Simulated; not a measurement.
# Ge2W3: one candidate of a structure search, part 2 of 2

The task: take a trial cell of Ge2W3 to zero force and stress.

DFT PBE, scalar-relativistic, plane waves, PAW. The steps go on from the part before.

## Step 4: Final relaxation

The end of the coarse run is made exact in the group found at a tolerance of 0.06 Å and reduced to its primitive cell.

Contents of input.yaml:

```yaml
crystal:
  lattice:
    - [4.6124420175, 0.0, 0.0]
    - [0.0, 4.6124420175, 0.0]
    - [0.0, 0.0, 4.6124420175]
  atoms:
    - { symbol: Ge, position: [0.5, 0.5, 0.5] }
    - { symbol: Ge, position: [0.0, 0.0, 0.0] }
    - { symbol: W, position: [0.5, 0.0, 0.0] }
    - { symbol: W, position: [0.0, 0.5, 0.0] }
    - { symbol: W, position: [0.0, 0.0, 0.5] }
basis:
  ecutwfc: 420
kpoints:
  mp_grid: { grid: [8, 8, 8] }
hamiltonian:
  xc: pbe
scf:
  occupations: { method: gaussian, width: 0.1 }
output:
  forces: true
  stress: true
  eigenvalues: true
relax:
  adjacent_minimum: "off"
  f_tol: 0.01
  max_steps: 80
  cell: { stress_tol: 0.05 }
```

Command:

```bash
> dft run input.yaml --threads 1 --pin off --max-ram 2560MiB --backend cpu --events-out ev --progress --plain --runs-dir out
```

What it wrote, cut to the lines that bear on the results:

```text
Warning: RAYON_NUM_THREADS=1 ignored (pool sized by the plan → 1); use --threads N
[...]
Pseudopotentials: kind: paw
Pseudopotential: Ge, paw, valence charge 14, recommended cutoff 420 eV (normal), Ge.paw
Pseudopotential: W, paw, valence charge 14, recommended cutoff 420 eV (normal), W.paw
Functional definition: PBE
[...]
Crystal: 5 atoms, lattice volume = 98.128 Å³
Basis set: ecut = 420 eV, 1935 PW (Γ), exchange–correlation on 64×64×64 points (8 copies of the dense FFT grid, shifted against one another)
Bands: 42, of which v1, the nominal top of the filled ones, is band 35 counted from 1 (34 counted from 0)
Symmetry: 48 space group operations
Space group: Pm-3m (ITA 221), of the structure as read, at distance tolerance 4.6e-5 Å
k-points: 35 of 512
[...]
SCF iter   1: F=—  HF=-39735.135227 eV  |F-HF|=—  |Δ(HF+E_count)|=         —  Δρ=9.46e-3  dr2=7.46e-2  ethr=1.77e-3  ⟨swp⟩=5.5  Hψ=5727  notcnv=0
[...]
       -0.000000       0.000000       0.038198
  P = ⅓ Tr σ = 0.0382 GPa (0.382 kbar)
--- Band table (eV; the first three rows and the last of 35) ---
[...]
--- Relaxed structure (2 steps of the walk, 2 accepted, 1 SCFs on fresh bases) ---
  F+E_penalty+E_count = -39735.11630142 eV   max|allowed force component| = 6.858e-29 eV/Å   (the final SCF, on the basis selected at the relaxed cell)
  cell:  # Å, volume = 98.0326 Å³
    - [4.610948034431437, -1.6049416203226965e-35, -3.209883240645393e-35]
    - [-1.6049416203226965e-35, 4.610948034431437, 0.0]
    - [0.0, 0.0, 4.610948034431437]
  atoms:
    - { symbol: Ge, position: [0.49999999999999994, 0.49999999999999994, 0.49999999999999994] }
    - { symbol: Ge, position: [8.155293678185126e-38, 5.77666635538113e-39, 3.7378429358348504e-39] }
    - { symbol: W, position: [0.49999999999999994, -4.417450742349871e-39, -1.3252352227049947e-38] }
    - { symbol: W, position: [1.2232940517277733e-37, 0.49999999999999994, -6.456274161896556e-39] }
    - { symbol: W, position: [1.223294051727769e-37, 1.25727444205354e-38, 0.49999999999999994] }
```

It took 52 s on 1 thread of Intel Xeon at 2.50GHz (Skylake/Cascade Lake), shared host; peak memory 0.46 GiB.

Relaxation path:

```csv
step,energy from step 1 (eV/cell),largest force component (eV/Å),pressure (GPa),volume (Å³)
1,0.0000,0.0000,-0.10,98.13
2,0.0000,0.0000,0.04,98.03
3,0.0000,0.0000,0.04,98.03
```

Step 1 is the start. Step 3 repeats the geometry before it on a plane-wave basis chosen anew for that cell, so its energy need not be comparable with the rows above.

|  | before | after | change |
| --- | --- | --- | --- |
| a (Å) | 4.612 | 4.611 | 0.0 % |
| b (Å) | 4.612 | 4.611 | 0.0 % |
| c (Å) | 4.612 | 4.611 | 0.0 % |
| volume (Å³/atom) | 19.63 | 19.61 | -0.1 % |
| shortest distance (Å) | 2.306 | 2.305 | 0.0 % |
| space group (0.01 Å) | Pm-3m | Pm-3m | same |

Forces and stress were held to the start's 48 operations: a distortion of lower symmetry was not tested.

## Step 5: Changing settings: xc_grid 1, xc lda, ecutwfc left out

Contents of input.yaml:

```yaml
crystal:
  lattice:
    - [4.6109480344, 0.0, 0.0]
    - [0.0, 4.6109480344, 0.0]
    - [0.0, 0.0, 4.6109480344]
  atoms:
    - { symbol: Ge, position: [0.5, 0.5, 0.5] }
    - { symbol: Ge, position: [0.0, 0.0, 0.0] }
    - { symbol: W, position: [0.5, 0.0, 0.0] }
    - { symbol: W, position: [0.0, 0.5, 0.0] }
    - { symbol: W, position: [0.0, 0.0, 0.5] }
basis:
  xc_grid: 1
kpoints:
  mp_grid: { grid: [8, 8, 8] }
hamiltonian:
  xc: lda
scf:
  occupations: { method: gaussian, width: 0.1 }
output:
  forces: true
  eigenvalues: true
  stress: true
```

Command:

```bash
> dft run input.yaml --threads 1 --pin off --max-ram 2560MiB --backend cpu --events-out ev --progress --plain --runs-dir out
```

What it wrote, cut to the lines that bear on the results:

```text
Warning: RAYON_NUM_THREADS=1 ignored (pool sized by the plan → 1); use --threads N
[...]
Pseudopotentials: kind: paw
Pseudopotential: Ge, paw, valence charge 14, recommended cutoff 420 eV (normal), Ge.paw
Pseudopotential: W, paw, valence charge 14, recommended cutoff 420 eV (normal), W.paw
Functional definition: SPW92
[...]
Crystal: 5 atoms, lattice volume = 98.033 Å³
Basis set: ecut = 420 eV, 1935 PW (Γ)
Bands: 42, of which v1, the nominal top of the filled ones, is band 35 counted from 1 (34 counted from 0)
Symmetry: 48 space group operations
Space group: Pm-3m (ITA 221), of the structure as read, at distance tolerance 4.6e-5 Å
k-points: 35 of 512
[...]
SCF iter   1: F=—  HF=-38811.383696 eV  |F-HF|=—  |Δ(HF+E_count)|=         —  Δρ=9.75e-3  dr2=9.49e-2  ethr=1.77e-3  ⟨swp⟩=5.5  Hψ=5709  notcnv=0
[...]
SCF iter   8: F=-38811.354982 eV  HF=-38811.354982 eV  |F-HF|=5.03e-9  |Δ(HF+E_count)|=   5.03e-8  Δρ=3.89e-6  dr2=1.68e-8  ethr=1.43e-10  ⟨swp⟩=8.1  Hψ=5215  notcnv=0
[...]
SCF converged after 8 iterations
Free energy (F): -38811.354982 eV
[...]
E sigma→0 (E₀):  -38811.342339 eV
Entropy (-TS):   -0.025286 eV (-5.057 meV/atom)
Fermi energy:    14.225138 eV
[...]
--- Forces (eV/Å), atoms counted from 1 ---
  atom   1  Ge     0.00000000     0.00000000    -0.00000000
  atom   2  Ge    -0.00000000     0.00000000     0.00000000
  atom   3  W      0.00000000    -0.00000000     0.00000000
  atom   4  W      0.00000000     0.00000000    -0.00000000
  atom   5  W      0.00000000     0.00000000     0.00000000
[...]
--- Stress (GPa, compression-positive) ---
       -7.947129       0.000000      -0.000000
        0.000000      -7.947129       0.000000
        0.000000       0.000000      -7.947129
  P = ⅓ Tr σ = -7.9471 GPa (-79.471 kbar)
--- Band table (eV; the first three rows and the last of 35) ---
[...]
```

Wall time 15 s (1 thread of Intel Xeon at 2.50GHz (Skylake/Cascade Lake), shared host); peak memory 0.42 GiB.

| run | ending | energy change | pressure (GPa) | gap (eV) | force (eV/Å) | cycles | time |
| --- | --- | --- | --- | --- | --- | --- | --- |
| step 4 | converged | - | 0.0 | 0.00 | 0.00 | - | 52 s |
| variant | converged | not comparable | -7.9 | 0.00 | 0.00 | 8 | 15 s |

Total energies don't compare across a change of functional; the pressure goes from 0.0 to -7.9 GPa. The numerical grids changed too.

## Step 6: Outcome

The summary covers parts 1 to 2. Changes of volume or cell count from the first structure of part 1.

| quantity | value |
| --- | --- |
| symmetry at the end (tolerance 0.05 Å) | space group Pm-3m (No. 221) |
| conventional cell | a = 4.611 Å, b = 4.611 Å, c = 4.611 Å, α = 90.00°, β = 90.00°, γ = 90.00° |
| volume | 19.61 Å³/atom |
| energy over the elements | +1.87 eV/atom |
| gap on the mesh | none (metal) |

What this shows: The space group Pm-3m (No. 221) is kept, and the volume per atom grows by 8.2 % from the first guess. The formation energy is positive, so the separate elements lie lower. No finished test with a distortion of lower symmetry is shown, so the end may be a saddle point. The runs treat W without spin-orbit coupling.
